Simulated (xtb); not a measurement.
# Si4PH11 (SMILES [SiH3][SiH2]P([SiH3])[SiH3]): GFN1-xTB

What is the vertical singlet–triplet gap of Si4PH11 at GFN1-xTB? 

The results are computed with xtb 6.7.1.

8 further runs of the same task are left out: 8 set aside as unsound or not needed.

### Step 1. The system as given

The species is Si4PH11 (16 atoms), meant as a singlet with charge 0. As SMILES, `[SiH3][SiH2]P([SiH3])[SiH3]`. Geometry: relaxed at GFN2-xTB. This is one conformer, not always the lowest.

Bond lengths: Si1–Si2 2.321 Å, Si2–P3 2.233 Å, P3–Si4 2.217 Å, P3–Si5 2.218 Å, Si1–H6 1.468 Å, Si1–H7 1.464 Å, Si1–H8 1.468 Å, Si2–H9 1.470 Å, Si2–H10 1.470 Å, Si4–H11 1.461 Å, Si4–H12 1.467 Å, Si4–H13 1.460 Å, Si5–H14 1.460 Å, Si5–H15 1.461 Å, Si5–H16 1.467 Å. Some angles: Si1–Si2–P3 116.5°, Si2–P3–Si4 103.0°, Si2–P3–Si5 102.9°, Si4–P3–Si5 102.7°, Si1–Si2–H9 113.2°, Si1–Si2–H10 113.2°, P3–Si2–H9 103.3°, P3–Si2–H10 103.1°, Si2–Si1–H6 113.4°, Si2–Si1–H7 110.6°.

### Step 2. Energy and gradient at GFN1-xTB

File struc.tmol:

```
$coord
     -1.433602929925     -4.055994770329     -1.295180491296  si
      2.200453791298     -2.371870848063      0.490005984115  si
      2.193442907376      1.785923468600      1.206514541529  p
      1.146874785035      3.384915228952     -2.522330842105  si
     -1.298109566789      2.340879339619      3.457518506660  si
     -2.034705912907     -2.990718359355     -3.784422228959  h
     -1.165507484624     -6.785571876522     -1.658650414107  h
     -3.697097984740     -3.693601991410      0.265846671212  h
      2.795320678069     -3.446690375966      2.981477598606  h
      4.462285887124     -2.737740723052     -1.080488706277  h
      2.941906733556      2.364255251781     -4.355554155605  h
     -1.432185635331      2.696450207229     -3.268356921585  h
      1.366215296321      6.126454301514     -2.309585474995  h
     -1.326455458659      4.980977913811      4.256551403936  h
     -1.133873469298      0.630601607788      5.618344741125  h
     -3.584961636505      1.771731625404      1.998290890486  h
$end
```

Launch:

```console
$ xtb --gfn 1 --grad -- struc.tmol > out.txt
```

Output:

```text
* xtb version 6.7.1
[...]
          :  # basis functions                  72          :
[...]
          :  # electrons                        32          :
[...]
          :  Hamiltonian                  GFN1-xTB          :
[...]
          :  net charge                          0          :
          :  unpaired electrons                  0          :
[...]
   *** convergence criteria satisfied after 11 iterations ***
[...]
         ::                     SUMMARY                     ::
         :::::::::::::::::::::::::::::::::::::::::::::::::::::
         :: total energy             -16.016781342172 Eh    ::
         :: gradient norm              0.021577932975 Eh/a0 ::
         :: HOMO-LUMO gap              3.694873086300 eV    ::
         ::.................................................::
         :: SCC energy               -16.145955510331 Eh    ::
         :: -> electrostatic           0.012455560352 Eh    ::
         :: repulsion energy           0.138156873545 Eh    ::
         :: dispersion energy         -0.008982705385 Eh    ::
         :: halogen bond corr.         0.000000000000 Eh    ::
         :: add. restraining           0.000000000000 Eh    ::
         :: total charge               0.000000000000 e     ::
         :::::::::::::::::::::::::::::::::::::::::::::::::::::
[...]
        16        2.0000           -0.3997237             -10.8770 (HOMO)
        17                         -0.2639397              -7.1822 (LUMO)
[...]
     #   Z sym  total        # sym  WBO       # sym  WBO       # sym  WBO
 ---------------------------------------------------------------------------
     1  14 si   3.976 --     2 si   1.014     7 h    0.916     8 h    0.911
                             6 h    0.911
     2  14 si   4.297 --     3 p    1.042     1 si   1.014    10 h    0.899
                             9 h    0.899     5 si   0.141     4 si   0.141
     3  15 p    3.447 --     4 si   1.091     5 si   1.091     2 si   1.042
     4  14 si   4.203 --     3 p    1.091    13 h    0.927    11 h    0.925
                            12 h    0.920     5 si   0.152     2 si   0.141
     5  14 si   4.203 --     3 p    1.091    14 h    0.927    15 h    0.925
                            16 h    0.920     4 si   0.152     2 si   0.141
     6   1 h    0.989 --     1 si   0.911
     7   1 h    0.986 --     1 si   0.916
     8   1 h    0.989 --     1 si   0.911
     9   1 h    0.989 --     2 si   0.899
[...]
          | TOTAL ENERGY              -16.016781342172 Eh   |
          | GRADIENT NORM               0.021577932975 Eh/α |
          | HOMO-LUMO GAP               3.694873086300 eV   |
           -------------------------------------------------
[...]
```

Standard error:

```text
normal termination of xtb
```

Run time: 0.045 s. Hardware: 1 thread of Intel Xeon 6975P-C (Granite Rapids), shared host.

### Step 3. The triplet, same level

File in.coord:

```
$coord angs
    -0.7586300    -2.1463400    -0.6853800  Si
     1.1644300    -1.2551400     0.2593000  Si
     1.1607200     0.9450700     0.6384600  P
     0.6069000     1.7912200    -1.3347600  Si
    -0.6869300     1.2387400     1.8296400  Si
    -1.0767200    -1.5826200    -2.0026300  H
    -0.6167600    -3.5907700    -0.8777200  H
    -1.9564200    -1.9545700     0.1406800  H
     1.4792200    -1.8239100     1.5777300  H
     2.3613400    -1.4487500    -0.5717700  H
     1.5567900     1.2511100    -2.3048600  H
    -0.7578800     1.4269000    -1.7295400  H
     0.7229700     3.2419800    -1.2221800  H
    -0.7019300     2.6358200     2.2524700  H
    -0.6000200     0.3337000     2.9731000  H
    -1.8970800     0.9375600     1.0574500  H
$end
```

Launch:

```console
$ xtb -c 0 -u 2 --grad --gfn 1 -- in.coord > run.log
```

Output:

```text
* xtb version 6.7.1
[...]
          :  # basis functions                  72          :
[...]
          :  # electrons                        32          :
[...]
          :  Hamiltonian                  GFN1-xTB          :
[...]
          :  net charge                          0          :
          :  unpaired electrons                  2          :
[...]
   *** convergence criteria satisfied after 14 iterations ***
[...]
         ::                     SUMMARY                     ::
         :::::::::::::::::::::::::::::::::::::::::::::::::::::
         :: total energy             -15.871451976489 Eh    ::
         :: gradient norm              0.028632927302 Eh/a0 ::
         :: HOMO-LUMO gap              0.082341293395 eV    ::
         ::.................................................::
         :: SCC energy               -16.000626144653 Eh    ::
         :: -> electrostatic           0.008301877596 Eh    ::
         :: repulsion energy           0.138156873549 Eh    ::
         :: dispersion energy         -0.008982705385 Eh    ::
         :: halogen bond corr.         0.000000000000 Eh    ::
         :: add. restraining           0.000000000000 Eh    ::
         :: total charge               0.000000000653 e     ::
         :::::::::::::::::::::::::::::::::::::::::::::::::::::
[...]
        17        0.8310           -0.2441431              -6.6435 (HOMO)
        18        0.1690           -0.2411172              -6.5611 (LUMO)
[...]
     #   Z sym  total        # sym  WBO       # sym  WBO       # sym  WBO
 ---------------------------------------------------------------------------
     1  14 Si   4.029 --     2 Si   0.966     6 H    0.899     8 H    0.898
                             7 H    0.891     3 P    0.148
     2  14 Si   4.233 --     3 P    0.991     1 Si   0.966     9 H    0.886
                            10 H    0.886     5 Si   0.188     4 Si   0.187
     3  15 P    3.409 --     4 Si   1.029     5 Si   1.027     2 Si   0.991
                             1 Si   0.148
     4  14 Si   4.218 --     3 P    1.029    13 H    0.924    11 H    0.923
                            12 H    0.909     2 Si   0.187     5 Si   0.134
     5  14 Si   4.218 --     3 P    1.027    14 H    0.924    15 H    0.923
                            16 H    0.910     2 Si   0.188     4 Si   0.134
     6   1 H    0.983 --     1 Si   0.899
     7   1 H    0.979 --     1 Si   0.891
     8   1 H    0.983 --     1 Si   0.898
[...]
          | TOTAL ENERGY              -15.871451976489 Eh   |
          | GRADIENT NORM               0.028632927302 Eh/α |
          | HOMO-LUMO GAP               0.082341293395 eV   |
           -------------------------------------------------
[...]
```

Standard error:

```text
normal termination of xtb
```

Wall time 0.054 s (1 thread of Intel Xeon 6975P-C (Granite Rapids), shared host).

### Step 4. Outcome

Level: GFN1-xTB.

```
                                        quantity          value
                           singlet: total energy   -16.01678 Eh
                          singlet: dipole moment         0.72 D
                            singlet: HOMO energy      -10.88 eV
                            singlet: LUMO energy       -7.18 eV
                          singlet: HOMO–LUMO gap        3.69 eV
                      singlet: dispersion energy  -23.58 kJ/mol
               singlet: largest force on an atom     0.388 eV/Å
                           triplet: total energy   -15.87145 Eh
                          triplet: dipole moment         1.15 D
            triplet: HOMO energy (partly filled)       -6.64 eV
                            triplet: LUMO energy       -6.56 eV
                      triplet: dispersion energy  -23.58 kJ/mol
               triplet: largest force on an atom     0.611 eV/Å
vertical energy of the triplet above the singlet       3.955 eV
```

**Reading.** The method runs without spin polarisation, so open shells lack the exchange term that lowers high spin: such gaps come out too high and can have the wrong sign. The largest force (singlet) is 0.39 eV/Å: the shape isn't a stationary point for this species at this level. At this shape the triplet lies 3.95 eV (382 kJ/mol) above the singlet.
